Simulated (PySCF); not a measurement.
**doublet [TiO2]+: levels of theory compared**

We compute a comparison of 6 runs (U-revPBE/aug-cc-pVDZ, U-wB97M-V/aug-cc-pVDZ, UB3LYP/aug-cc-pVDZ, UCAM-B3LYP/aug-cc-pVDZ, UM06-L/aug-cc-pVDZ, USVWN5/aug-cc-pVDZ) of doublet [TiO2]+. 

The calculation is run with PySCF 2.14.0.

3 further runs of the same task are left out: 3 set aside as unsound or not needed.

## 1. The structure to begin with

The species is [TiO2]+ (3 atoms), meant as a doublet with charge +1. SMILES of the parent species: `[O]=[Ti]=[O]`. Geometry: relaxed at PBE0-D4/def2-TZVP. That shape belongs to the parent species and isn't relaxed for this state.

Bond lengths: O1–Ti2 1.628 Å, Ti2–O3 1.628 Å. Angles: O1–Ti2–O3 111.8°.

## 2. The energy at U-revPBE/aug-cc-pVDZ (run 1)

input.py reads:

```python
from pyscf import gto, dft

mol = gto.Mole()
mol.atom = [
    ('O', (0.921000, 0.928800, 0.444600)),
    ('Ti', (0.135000, -0.492000, 0.331600)),
    ('O', (-1.056100, -0.436800, -0.776200)),
]
mol.spin = 1
mol.max_memory = 1860
mol.verbose = 3
mol.basis = 'aug-cc-pvdz'
mol.charge = 1
mol.build()

myscf = dft.UKS(mol, xc='revpbe')
myscf.grids.level = 5
myscf.conv_tol = 1e-10
myscf.kernel()
if not myscf.converged:
    myscf = myscf.newton().run(myscf.mo_coeff, myscf.mo_occ)

energy = myscf.e_tot
print('E(%s) = %.9f' % ('REVPBE', energy))
```

Started as:

```console
$ OMP_NUM_THREADS=1 python input.py
```

What it wrote:

```text
WARN: HOMO -0.427223258058403 >= LUMO -0.427223258058402

converged SCF energy = -999.532082221546  <S^2> = 0.77041749  2S+1 = 2.0203143
E(REVPBE) = -999.532082222
```

Wall time 29 s (1 thread of Arm Neoverse V2, shared host); peak memory 0.54 GiB.

## 3. The energy at U-wB97M-V/aug-cc-pVDZ (run 2)

job.py reads:

```python
from pyscf import gto, dft

mol = gto.M(
    atom='''
O    0.921000   0.928800   0.444600
Ti   0.135000  -0.492000   0.331600
O   -1.056100  -0.436800  -0.776200
''',
    verbose=3,
    basis='aug-cc-pvdz',
    spin=1,
    max_memory=1860,
    charge=1,
)

calc0 = dft.UKS(mol, xc='wb97m-v')
calc0.nlcgrids.level = 1
calc0.grids.level = 5
calc0.conv_tol = 1e-10
calc0.kernel()
if not calc0.converged:
    calc0 = calc0.newton().run(calc0.mo_coeff, calc0.mo_occ)

energy = calc0.e_tot
print('Final energy', energy)
```

Started as:

```console
$ OMP_NUM_THREADS=1 python job.py
```

What it wrote:

```text
WARN: HOMO -0.468731258506019 >= LUMO -0.468731258506017

converged SCF energy = -999.529596027387  <S^2> = 0.83229146  2S+1 = 2.0806648
Final energy -999.5295960273867
```

It took 2.4 min on 1 thread of Arm Neoverse V2, shared host; peak memory 0.6 GiB.

Runs 3 to 5 aren't shown in full; the table further down has their settings and results.

## 4. A single-point energy at USVWN5/aug-cc-pVDZ (run 6)

input.py reads:

```python
from pyscf import gto, dft

system = gto.M(
    atom='''
O      1.740438     1.755178     0.840172
Ti     0.255113    -0.929745     0.626633
O     -1.995740    -0.825432    -1.466805
''',
    charge=1,
    verbose=3,
    basis='aug-cc-pvdz',
    unit='bohr',
    max_memory=1860,
    spin=1,
)

calc0 = dft.UKS(system, xc='svwn')
calc0.conv_tol = 1e-10
calc0.grids.level = 5
calc0.kernel()
if not calc0.converged:
    calc0 = calc0.newton().run(calc0.mo_coeff, calc0.mo_occ)

energy = calc0.e_tot
print('E = %.10f Eh' % energy)
```

Started as:

```console
$ OMP_NUM_THREADS=1 python input.py
```

What it wrote:

```text
converged SCF energy = -996.574054454863  <S^2> = 0.76616184  2S+1 = 2.0160971
E = -996.5740544549 Eh
```

Wall time 17 s (1 thread of Arm Neoverse V2, shared host); peak memory 0.35 GiB.

## 5. All runs side by side

```
run                   level  nlc grid  energy (Eh)  HOMO energy (eV)  LUMO energy (eV)   ⟨S²⟩  wall time
  1    U-revPBE/aug-cc-pVDZ         –  -999.532082            -14.88            -13.48  0.770       29 s
  2   U-wB97M-V/aug-cc-pVDZ         1  -999.529596            -18.70            -10.07  0.832    2.4 min
  3      UB3LYP/aug-cc-pVDZ         –  -999.650853            -16.21            -12.58  0.805       29 s
  4  UCAM-B3LYP/aug-cc-pVDZ         –  -999.606958            -17.82            -11.07  0.833       73 s
  5      UM06-L/aug-cc-pVDZ         –  -999.621892            -14.98            -13.08  0.790       57 s
  6      USVWN5/aug-cc-pVDZ         –  -996.574054            -15.15            -14.11  0.766       17 s
```

## 6. Summary of results

| quantity | value |
| --- | --- |
| run 6: total energy | -996.57405 Eh |
| run 6: HOMO energy (highest over α and β) | -15.15 eV |
| run 6: LUMO energy (lowest over α and β) | -14.11 eV |
| run 6: ⟨S²⟩ | 0.766 |

What this shows: Totals of different functionals can't be ranked against each other. All runs together took 5.8 min, the longest 2.4 min.
